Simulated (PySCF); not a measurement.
# C25H15N: electronic excitations, NMR shifts, part 2 of 2

PySCF 2.14.0. Atoms count from 0. The steps go on from the part before.

### Step 5. Electronic excitations: TDA LC-wPBE/cc-pVDZ

Job settings and geometry (Å):

```
{"job": {"kind": "uv", "basis": "cc-pVDZ", "grid": 1, "kgrid": 0, "vcut": 0.6, "nstates": 5, "ntriplets": 0, "tda": true, "delta": [], "pop": false, "xc": "LC-wPBE", "scf": {"level_shift": 0.3}}, "charge": 0, "multiplicity": 1}
C      2.690203    -2.428232     0.427184
C      3.518281    -1.477799     0.845798
C      3.914277    -0.336394     0.041246
C      3.135623     0.626452    -0.519478
C      3.816381     1.803664    -1.010801
N      3.296203     2.980269    -1.058842
C      2.023727     3.132883    -0.632636
C      1.191150     2.094022    -0.285522
C     -0.209227     2.295877     0.015749
C     -0.699350     3.541922     0.371709
C     -2.060408     3.758076     0.586851
C     -2.943580     2.726388     0.444213
C     -2.486653     1.425403     0.134411
C     -3.388027     0.377191    -0.018580
C     -2.952056    -0.924180    -0.242705
C     -3.897261    -1.977301    -0.330898
C     -3.500851    -3.273696    -0.453101
C     -2.128627    -3.567846    -0.454301
C     -1.195273    -2.569764    -0.395260
C     -1.553358    -1.204471    -0.346200
C     -0.616364    -0.122104    -0.341968
C      0.790607    -0.297249    -0.595446
C      1.273016    -1.483480    -1.342788
C      2.121639    -2.407666    -0.924855
C      1.677579     0.747093    -0.432741
C     -1.091811     1.182468    -0.054424
H      2.478346    -3.298672     1.034487
H      4.014506    -1.562129     1.805877
H      4.986921    -0.173547    -0.002913
H      4.854010     1.718759    -1.308208
H      1.675942     4.154776    -0.659634
H     -0.018129     4.368109     0.498598
H     -2.405715     4.744889     0.856716
H     -4.004318     2.878826     0.578284
H     -4.447648     0.572874     0.062178
H     -4.945655    -1.719384    -0.279607
H     -4.224380    -4.072602    -0.522996
H     -1.808027    -4.598683    -0.495418
H     -0.158365    -2.845048    -0.361949
H      0.864157    -1.537590    -2.347191
H      2.402441    -3.230609    -1.571713
```

With the program's defaults for keys left out, this is: TDA LC-wPBE/cc-pVDZ, vertical, gas phase, core orbitals frozen in the response, virtual orbitals cut by energy.

What it wrote:

```text
final grid: 154416 points
cycle   1  E = -1015.4254129720  dE =  8.390e+00  |g| = 7.769e-01  |ddm| = 1.403e+01
cycle   2  E = -1015.6136455856  dE = -1.882e-01  |g| = 3.327e-01  |ddm| = 1.938e+00
cycle   3  E = -1015.6444609462  dE = -3.082e-02  |g| = 1.210e-01  |ddm| = 9.674e-01
cycle   4  E = -1015.6506990333  dE = -6.238e-03  |g| = 3.963e-02  |ddm| = 4.744e-01
cycle   5  E = -1015.6520620101  dE = -1.363e-03  |g| = 2.112e-02  |ddm| = 1.664e-01
cycle   6  E = -1015.6526439126  dE = -5.819e-04  |g| = 1.378e-02  |ddm| = 8.128e-02
cycle   7  E = -1015.6529790613  dE = -3.351e-04  |g| = 9.223e-03  |ddm| = 5.403e-02
cycle   8  E = -1015.6531579826  dE = -1.789e-04  |g| = 5.866e-03  |ddm| = 4.077e-02
cycle   9  E = -1015.6532331597  dE = -7.518e-05  |g| = 3.684e-03  |ddm| = 2.750e-02
cycle  10  E = -1015.6532632092  dE = -3.005e-05  |g| = 2.245e-03  |ddm| = 1.672e-02
cycle  11  E = -1015.6532722569  dE = -9.048e-06  |g| = 1.440e-03  |ddm| = 1.094e-02
cycle  12  E = -1015.6532776555  dE = -5.399e-06  |g| = 9.400e-04  |ddm| = 7.401e-03
cycle  13  E = -1015.6532786072  dE = -9.517e-07  |g| = 5.817e-04  |ddm| = 4.963e-03
cycle  14  E = -1015.6532806049  dE = -1.998e-06  |g| = 3.822e-04  |ddm| = 4.527e-03
cycle  15  E = -1015.6532806527  dE = -4.778e-08  |g| = 2.544e-04  |ddm| = 3.378e-03
cycle  16  E = -1015.6532782670  dE =  2.386e-06  |g| = 1.875e-04  |ddm| = 2.885e-03
cycle  17  E = -1015.6532791887  dE = -9.217e-07  |g| = 1.340e-04  |ddm| = 2.280e-03
cycle  18  E = -1015.6532787548  dE =  4.339e-07  |g| = 1.011e-04  |ddm| = 2.069e-03
cycle  19  E = -1015.6532799579  dE = -1.203e-06  |g| = 7.956e-05  |ddm| = 1.559e-03
level shift removed, Fock matrix diagonalised once more
converged SCF energy = -1015.6532799579

Static polarisability (au): isotropic 287.225, principal 90.467 335.269 435.939

Singlet excitations
state   eV       nm        f      main configurations
  1   2.4701    501.9   0.57377   H->L 0.90
  2   3.8251    324.1   0.05771   H->L+1 0.44, H-4->L 0.15, H-3->L 0.13
  3   3.8986    318.0   0.01717   H-4->L 0.46, H->L+1 0.16, H-1->L 0.14
  4   3.9506    313.8   0.02599   H-2->L 0.31, H->L+2 0.27, H->L+3 0.16
  5   4.1041    302.1   0.01318   H-1->L 0.54, H->L+1 0.25, H-3->L 0.11
```

Wall time 56 s (2 threads of Arm Neoverse V2, shared host); peak memory 1.8 GiB.

The orbitals next to the gap, with their largest atomic shares:

| orbital | eV | atoms |
| --- | --- | --- |
| HOMO−4 | -9.92 | N5 56 %, C4 8 %, C6 7 % |
| HOMO−3 | -9.46 | C25 11 %, C8 10 %, C11 10 % |
| HOMO−2 | -9.33 | C14 15 %, C12 14 %, C19 13 % |
| HOMO−1 | -8.87 | C18 10 %, C15 10 %, C21 10 % |
| HOMO | -6.73 | C6 11 %, C13 10 %, C2 7 % |
| LUMO | -1.20 | C2 11 %, C13 9 %, C6 9 % |
| LUMO+1 | 0.72 | C2 8 %, C20 8 %, C18 6 % |
| LUMO+2 | 1.48 | C12 14 %, C9 12 %, C14 12 % |
| LUMO+3 | 1.56 | C25 13 %, C8 10 %, C11 9 % |

With each of the 5 states as a Gaussian band of 0.4 eV half-width at 1/e, the curve within the window shown has maxima at 502 nm (ε 23,000), 319 nm (ε 4,400) L/(mol cm). Beyond the last state computed it falls off for lack of states. The curve at chosen wavelengths:

```json
{"nm": "282", "ε (L/mol/cm)": "1023"}
{"nm": "297", "ε (L/mol/cm)": "2748"}
{"nm": "312", "ε (L/mol/cm)": "4210"}
{"nm": "328", "ε (L/mol/cm)": "4127"}
{"nm": "343", "ε (L/mol/cm)": "2883"}
{"nm": "358", "ε (L/mol/cm)": "1605"}
{"nm": "373", "ε (L/mol/cm)": "929"}
{"nm": "389", "ε (L/mol/cm)": "1153"}
{"nm": "404", "ε (L/mol/cm)": "2490"}
{"nm": "419", "ε (L/mol/cm)": "5134"}
{"nm": "434", "ε (L/mol/cm)": "8994"}
{"nm": "450", "ε (L/mol/cm)": "13834"}
{"nm": "465", "ε (L/mol/cm)": "18140"}
{"nm": "480", "ε (L/mol/cm)": "21374"}
{"nm": "495", "ε (L/mol/cm)": "23033"}
{"nm": "511", "ε (L/mol/cm)": "22983"}
{"nm": "526", "ε (L/mol/cm)": "21515"}
{"nm": "541", "ε (L/mol/cm)": "19130"}
{"nm": "556", "ε (L/mol/cm)": "16294"}
{"nm": "572", "ε (L/mol/cm)": "13201"}
{"nm": "587", "ε (L/mol/cm)": "10512"}
{"nm": "602", "ε (L/mol/cm)": "8170"}
{"nm": "617", "ε (L/mol/cm)": "6224"}
{"nm": "633", "ε (L/mol/cm)": "4574"}
{"nm": "648", "ε (L/mol/cm)": "3380"}
{"nm": "663", "ε (L/mol/cm)": "2473"}
```

Ground-state properties from the same run:

```
           property  computed
  dipole moment (D)      2.46
polarisability (Å³)     42.56
 HOMO–LUMO gap (eV)      5.53
      −ε(HOMO) (eV)      6.73
```

### Step 6. NMR shifts: GIAO KT2/pcSseg-1

Job settings and geometry (Å):

```
{"job": {"kind": "nmr", "basis": "pcSseg-1", "pop": false, "xc": "KT2", "scf": {"max_cycle": 54}}, "charge": 0, "multiplicity": 1}
C      3.497264    -3.156702     0.555339
C      4.573765    -1.921139     1.099537
C      5.088560    -0.437312     0.053620
C      4.076310     0.814388    -0.675321
C      4.961295     2.344763    -1.314041
N      4.285064     3.874350    -1.376495
C      2.630845     4.072748    -0.822427
C      1.548495     2.722229    -0.371179
C     -0.271995     2.984640     0.020474
C     -0.909155     4.604499     0.483222
C     -2.678530     4.885499     0.762906
C     -3.826654     3.544304     0.577477
C     -3.232649     1.853024     0.174734
C     -4.404435     0.490348    -0.024154
C     -3.837673    -1.201434    -0.315517
C     -5.066439    -2.570491    -0.430167
C     -4.551106    -4.255805    -0.589031
C     -2.767215    -4.638200    -0.590591
C     -1.553855    -3.340693    -0.513838
C     -2.019365    -1.565812    -0.450060
C     -0.801273    -0.158735    -0.444558
C      1.027789    -0.386424    -0.774080
C      1.654921    -1.928524    -1.745624
C      2.758131    -3.129966    -1.202312
C      2.180853     0.971221    -0.562563
C     -1.419354     1.537208    -0.070751
H      3.221850    -4.288274     1.344833
H      5.218858    -2.030768     2.347640
H      6.482997    -0.225611    -0.003787
H      6.310213     2.234387    -1.700670
H      2.178725     5.401209    -0.857524
H     -0.023568     5.678542     0.648177
H     -3.127430     6.168356     1.113731
H     -5.205613     3.742474     0.751769
H     -5.781942     0.744736     0.080831
H     -6.429352    -2.235199    -0.363489
H     -5.491694    -5.294383    -0.679895
H     -2.350435    -5.978288    -0.644043
H     -0.205875    -3.698562    -0.470534
H      1.123404    -1.998867    -3.051348
H      3.123173    -4.199792    -2.043227
```

Level: GIAO KT2/pcSseg-1 NMR shielding, non-relativistic, gas phase.

What it wrote:

```text
final grid: 342237 points
cycle   1  E = -1031.8760380803  dE = -2.781e+00  |g| = 4.736e-01  |ddm| = 5.548e+00
cycle   2  E = -1030.9583628969  dE =  9.177e-01  |g| = 1.715e+00  |ddm| = 1.984e+00
cycle   3  E = -1031.7921106580  dE = -8.337e-01  |g| = 6.096e-01  |ddm| = 2.132e+00
cycle   4  E = -1031.6634517439  dE =  1.287e-01  |g| = 7.617e-01  |ddm| = 1.532e+00
cycle   5  E = -1031.9323530311  dE = -2.689e-01  |g| = 1.732e-01  |ddm| = 1.169e+00
cycle   6  E = -1031.8916540833  dE =  4.070e-02  |g| = 3.555e-01  |ddm| = 6.382e-01
cycle   7  E = -1031.9378378249  dE = -4.618e-02  |g| = 1.378e-01  |ddm| = 4.882e-01
cycle   8  E = -1031.9439968851  dE = -6.159e-03  |g| = 4.332e-02  |ddm| = 1.606e-01
cycle   9  E = -1031.9444318904  dE = -4.350e-04  |g| = 2.811e-02  |ddm| = 6.577e-02
cycle  10  E = -1031.9446004690  dE = -1.686e-04  |g| = 1.689e-02  |ddm| = 3.605e-02
cycle  11  E = -1031.9446630252  dE = -6.256e-05  |g| = 9.567e-03  |ddm| = 2.625e-02
cycle  12  E = -1031.9446969191  dE = -3.389e-05  |g| = 5.448e-03  |ddm| = 1.804e-02
cycle  13  E = -1031.9446813528  dE =  1.557e-05  |g| = 7.973e-03  |ddm| = 9.204e-03
cycle  14  E = -1031.9447050706  dE = -2.372e-05  |g| = 2.329e-03  |ddm| = 1.158e-02
cycle  15  E = -1031.9447006675  dE =  4.403e-06  |g| = 3.674e-03  |ddm| = 6.591e-03
cycle  16  E = -1031.9447063308  dE = -5.663e-06  |g| = 1.109e-03  |ddm| = 4.765e-03
cycle  17  E = -1031.9447036629  dE =  2.668e-06  |g| = 2.107e-03  |ddm| = 2.972e-03
cycle  18  E = -1031.9447070463  dE = -3.383e-06  |g| = 4.405e-04  |ddm| = 2.269e-03
cycle  19  E = -1031.9447069541  dE =  9.223e-08  |g| = 3.573e-04  |ddm| = 5.966e-04
cycle  20  E = -1031.9447062364  dE =  7.176e-07  |g| = 4.918e-04  |ddm| = 8.655e-04
cycle  21  E = -1031.9447066870  dE = -4.506e-07  |g| = 3.529e-04  |ddm| = 1.025e-03
cycle  22  E = -1031.9447052505  dE =  1.436e-06  |g| = 1.838e-04  |ddm| = 3.835e-04
cycle  23  E = -1031.9447078728  dE = -2.622e-06  |g| = 3.698e-04  |ddm| = 5.920e-04
cycle  24  E = -1031.9447072003  dE =  6.725e-07  |g| = 1.432e-04  |ddm| = 5.375e-04
cycle  25  E = -1031.9447063672  dE =  8.331e-07  |g| = 1.201e-04  |ddm| = 2.611e-04
cycle  26  E = -1031.9447067914  dE = -4.243e-07  |g| = 9.501e-05  |ddm| = 1.837e-04
converged SCF energy = -1031.9447067914

GIAO shielding tensors (ppm)
atom      isotropic    diamagn.    paramagn.     s11        s22        s33       span
  0 C      -82.251     256.600    -338.851   -233.291    -51.944     38.482    271.773
  1 C      -75.157     254.032    -329.189   -198.108    -54.592     27.230    225.338
  2 C      -83.173     252.875    -336.048   -197.611    -79.267     27.357    224.967
  3 C     -119.795     256.022    -375.817   -212.353   -144.050     -2.981    209.373
  4 C     -108.201     252.962    -361.163   -268.799    -64.493      8.690    277.489
  5 N     -398.148     312.858    -711.006   -588.338   -447.351   -158.755    429.582
  6 C      -98.175     255.872    -354.047   -222.620    -78.310      6.404    229.024
  7 C     -128.309     261.198    -389.506   -206.085   -143.819    -35.022    171.063
  8 C     -123.048     261.919    -384.968   -213.546   -145.129    -10.470    203.076
  9 C      -79.865     257.357    -337.222   -203.926    -74.291     38.622    242.548
 10 C      -78.590     255.517    -334.106   -213.422    -56.664     34.317    247.740
 11 C      -86.412     255.165    -341.577   -223.109    -64.687     28.559    251.668
 12 C     -114.349     260.195    -374.544   -178.862   -170.092      5.906    184.768
 13 C      -78.618     257.329    -335.947   -194.347    -65.629     24.120    218.467
 14 C     -117.174     259.842    -377.016   -192.975   -166.407      7.860    200.835
 15 C      -86.668     253.924    -340.592   -224.210    -61.434     25.640    249.850
 16 C      -80.749     254.738    -335.487   -216.171    -61.753     35.676    251.848
 17 C      -79.734     256.686    -336.420   -220.259    -55.150     36.207    256.466
 18 C      -96.541     261.083    -357.624   -221.031    -88.729     20.136    241.167
 19 C     -122.771     260.238    -383.009   -204.271   -158.651     -5.391    198.880
 20 C     -127.564     264.332    -391.896   -200.292   -161.729    -20.670    179.622
 21 C     -121.313     263.624    -384.937   -214.315   -141.782     -7.841    206.474
 22 C      -85.873     261.126    -347.000   -199.165    -77.833     19.377    218.542
 23 C      -71.846     258.241    -330.087   -208.450    -40.654     33.566    242.016
 24 C     -121.886     262.851    -384.737   -205.147   -143.953    -16.558    188.590
 25 C     -133.669     262.551    -396.220   -203.369   -178.749    -18.888    184.482
 26 H       18.079      23.666      -5.587     14.434     19.541     20.260      5.826
 27 H       18.527      21.640      -3.114     16.493     19.194     19.893      3.401
 28 H       18.496      19.853      -1.357     15.456     19.382     20.651      5.195
 29 H       16.929      18.615      -1.687     12.300     18.231     20.256      7.956
 30 H       17.173      23.345      -6.172     13.903     16.708     20.908      7.005
 31 H       17.125      24.507      -7.382     14.806     15.739     20.831      6.025
 32 H       17.395      18.259      -0.864     15.823     16.446     19.915      4.092
 33 H       17.066      20.395      -3.329     14.540     16.056     20.602      6.061
 34 H       17.129      23.439      -6.310     14.500     15.724     21.161      6.661
 35 H       17.111      19.489      -2.378     14.534     16.072     20.727      6.193
 36 H       17.437      16.864       0.573     15.738     16.650     19.922      4.185
 37 H       17.572      21.862      -4.290     15.432     16.688     20.597      5.165
 38 H       16.283      31.483     -15.200     13.357     14.902     20.589      7.232
 39 H       18.132      26.875      -8.742     14.982     19.377     20.038      5.057
 40 H       18.436      21.855      -3.419     15.676     19.474     20.160      4.484
```

It took 33 s on 2 threads of Arm Neoverse V2, shared host; peak memory 1.4 GiB.

A normal end doesn't make this result sound: all coordinates were scaled by 1.3.

### Step 7. NMR shifts: GIAO HF/6-31G in water

Job settings and geometry (Å):

```
{"job": {"kind": "nmr", "basis": "6-31G", "pop": false, "xc": "HF", "solvent": "water"}, "charge": 0, "multiplicity": 1}
C      2.690203    -2.428232     0.427184
C      3.518281    -1.477799     0.845798
C      3.914277    -0.336394     0.041246
C      3.135623     0.626452    -0.519478
C      3.816381     1.803664    -1.010801
N      3.296203     2.980269    -1.058842
C      2.023727     3.132883    -0.632636
C      1.191150     2.094022    -0.285522
C     -0.209227     2.295877     0.015749
C     -0.699350     3.541922     0.371709
C     -2.060408     3.758076     0.586851
C     -2.943580     2.726388     0.444213
C     -2.486653     1.425403     0.134411
C     -3.388027     0.377191    -0.018580
C     -2.952056    -0.924180    -0.242705
C     -3.897261    -1.977301    -0.330898
C     -3.500851    -3.273696    -0.453101
C     -2.128627    -3.567846    -0.454301
C     -1.195273    -2.569764    -0.395260
C     -1.553358    -1.204471    -0.346200
C     -0.616364    -0.122104    -0.341968
C      0.790607    -0.297249    -0.595446
C      1.273016    -1.483480    -1.342788
C      2.121639    -2.407666    -0.924855
C      1.677579     0.747093    -0.432741
C     -1.091811     1.182468    -0.054424
H      2.478346    -3.298672     1.034487
H      4.014506    -1.562129     1.805877
H      4.986921    -0.173547    -0.002913
H      4.854010     1.718759    -1.308208
H      1.675942     4.154776    -0.659634
H     -0.018129     4.368109     0.498598
H     -2.405715     4.744889     0.856716
H     -4.004318     2.878826     0.578284
H     -4.447648     0.572874     0.062178
H     -4.945655    -1.719384    -0.279607
H     -4.224380    -4.072602    -0.522996
H     -1.808027    -4.598683    -0.495418
H     -0.158365    -2.845048    -0.361949
H      0.864157    -1.537590    -2.347191
H      2.402441    -3.230609    -1.571713
```

With the program's defaults for keys left out, this is: GIAO HF/6-31G NMR shielding, non-relativistic, IEF-PCM water.

What it wrote:

```text
start: PBE on a coarse grid of 35108 points
cycle   1  E = -1015.0319923190  dE =  4.805e+00  |g| = 7.269e-01  |ddm| = 7.928e+00
cycle   2  E = -1014.9204678608  dE =  1.115e-01  |g| = 9.403e-01  |ddm| = 2.429e+00
cycle   3  E = -1015.1132960416  dE = -1.928e-01  |g| = 4.597e-01  |ddm| = 2.046e+00
cycle   4  E = -1015.1841402897  dE = -7.084e-02  |g| = 1.412e-01  |ddm| = 1.091e+00
cycle   5  E = -1015.1897166571  dE = -5.576e-03  |g| = 7.503e-02  |ddm| = 4.010e-01
cycle   6  E = -1015.1915010650  dE = -1.784e-03  |g| = 3.004e-02  |ddm| = 1.689e-01
cycle   7  E = -1015.1917585533  dE = -2.575e-04  |g| = 8.130e-03  |ddm| = 4.961e-02
final grid: 327386 points
cycle   8  E = -1009.4346953546  dE = -1.301e-01  |g| = 1.357e-01  |ddm| = 3.528e+00
cycle   9  E = -1009.4433748586  dE = -8.680e-03  |g| = 4.049e-02  |ddm| = 5.520e-01
cycle  10  E = -1009.4448311596  dE = -1.456e-03  |g| = 1.866e-02  |ddm| = 1.510e-01
cycle  11  E = -1009.4453316599  dE = -5.005e-04  |g| = 8.749e-03  |ddm| = 8.155e-02
cycle  12  E = -1009.4454501886  dE = -1.185e-04  |g| = 4.781e-03  |ddm| = 3.575e-02
cycle  13  E = -1009.4454985010  dE = -4.831e-05  |g| = 1.810e-03  |ddm| = 2.897e-02
cycle  14  E = -1009.4455019305  dE = -3.430e-06  |g| = 1.182e-03  |ddm| = 9.639e-03
cycle  15  E = -1009.4455095907  dE = -7.660e-06  |g| = 8.262e-04  |ddm| = 6.565e-03
cycle  16  E = -1009.4455024557  dE =  7.135e-06  |g| = 3.687e-04  |ddm| = 9.379e-03
cycle  17  E = -1009.4454976920  dE =  4.764e-06  |g| = 1.894e-04  |ddm| = 3.218e-03
cycle  18  E = -1009.4455145802  dE = -1.689e-05  |g| = 9.967e-05  |ddm| = 1.781e-03
cycle  19  E = -1009.4455015062  dE =  1.307e-05  |g| = 5.714e-05  |ddm| = 6.534e-04
cycle  20  E = -1009.4455002169  dE =  1.289e-06  |g| = 3.809e-05  |ddm| = 4.381e-04
converged SCF energy = -1009.4455002169

GIAO shielding tensors (ppm)
atom      isotropic    diamagn.    paramagn.     s11        s22        s33       span
  0 C       59.820     260.965    -201.145    -73.610     73.436    179.633    253.243
  1 C       75.237     258.191    -182.954    -42.531     93.263    174.978    217.509
  2 C       52.390     257.566    -205.176    -53.368     43.058    167.480    220.848
  3 C       69.183     256.582    -187.399    -32.779     58.922    181.406    214.185
  4 C       40.506     256.981    -216.476    -62.880     33.248    151.150    214.030
  5 N      -38.620     350.299    -388.919   -318.622   -113.130    315.891    634.513
  6 C       72.757     259.926    -187.169    -17.623     68.850    167.045    184.668
  7 C       77.764     261.841    -184.078    -16.397     62.688    186.999    203.396
  8 C       75.402     263.061    -187.659    -24.763     53.886    197.082    221.845
  9 C       82.442     267.636    -185.194    -19.440     65.898    200.868    220.308
 10 C       79.175     267.689    -188.514    -32.438     66.885    203.077    235.514
 11 C       74.900     265.454    -190.554    -32.636     70.151    187.185    219.820
 12 C       74.927     267.159    -192.233     -8.364     18.091    215.053    223.417
 13 C       73.394     271.079    -197.685    -16.989     62.594    174.577    191.566
 14 C       73.292     267.697    -194.405    -11.984     15.717    216.143    228.128
 15 C       75.386     265.160    -189.774    -33.937     73.962    186.133    220.071
 16 C       79.525     268.446    -188.922    -32.723     67.464    203.834    236.557
 17 C       79.095     265.718    -186.623    -33.646     68.862    202.070    235.716
 18 C       77.078     263.640    -186.561    -29.990     59.870    201.354    231.344
 19 C       77.075     261.467    -184.392      7.717     11.557    211.952    204.234
 20 C       79.400     263.562    -184.162      4.945     35.751    197.503    192.558
 21 C       62.519     262.432    -199.913    -38.884     56.463    169.978    208.862
 22 C       60.789     260.420    -199.631    -66.337     80.109    168.597    234.934
 23 C       67.297     263.133    -195.836    -63.725     88.921    176.696    240.421
 24 C       69.522     263.244    -193.722    -32.305     60.364    180.507    212.811
 25 C       78.176     268.558    -190.382      3.012     18.337    213.180    210.167
 26 H       25.750      31.971      -6.220     21.511     27.199     28.542      7.031
 27 H       26.599      30.019      -3.420     23.998     25.945     29.854      5.856
 28 H       25.788      28.739      -2.951     22.769     26.074     28.520      5.751
 29 H       24.312      28.022      -3.710     21.154     24.459     27.324      6.170
 30 H       24.879      33.570      -8.691     18.663     25.235     30.738     12.076
 31 H       24.461      32.885      -8.425     18.057     25.725     29.599     11.542
 32 H       25.196      27.175      -1.979     20.730     27.046     27.811      7.080
 33 H       24.768      27.977      -3.209     19.353     26.193     28.758      9.405
 34 H       24.428      31.152      -6.723     17.635     25.927     29.722     12.087
 35 H       24.826      27.349      -2.523     19.348     26.171     28.957      9.609
 36 H       25.381      26.457      -1.076     21.324     26.685     28.134      6.811
 37 H       25.415      31.212      -5.797     20.803     26.135     29.307      8.504
 38 H       23.440      37.097     -13.657     14.000     23.501     32.818     18.818
 39 H       26.314      33.539      -7.224     23.866     26.811     28.266      4.400
 40 H       26.333      31.425      -5.093     22.734     27.240     29.023      6.289
```

It took 25 s on 2 threads of Arm Neoverse V2, shared host; peak memory 1.4 GiB.

### Step 8. Summary of results

The summary covers parts 1 to 2.

| quantity | value |
| --- | --- |
| $^{13}$C shifts against TMS (KT3/pcSseg-1) | 147.9, 142.9, 139.8, 139.5, 137.4, 136.3, 134.5, 131.8, 130.0, 129.8, 125.5, 125.1, 124.4, 124.2 ppm and more |
| $^{1}$H shifts against TMS (KT3/pcSseg-1) | 9.78, 8.14, 7.90, 7.80, 7.76, 7.73, 7.73, 7.54, 7.42, 7.37, 6.96, 6.56, 6.36, 6.35 ppm and more |
| $^{15}$N shifts against NH3 (KT3/pcSseg-1) | 314.3 ppm |
| lowest singlet (LC-wPBE/cc-pVDZ) | 2.47 eV (502 nm), f = 0.574 |
| runs | 1 failed, 1 ended on unsound input |

In words: At KT3/pcSseg-1: The largest span, 568 ppm, is at N5, where the paramagnetic term is -383 ppm. The lowest singlet, at 2.47 eV, is HOMO→LUMO 0.90 and is bright. State 1 absorbs in the visible (502 nm).
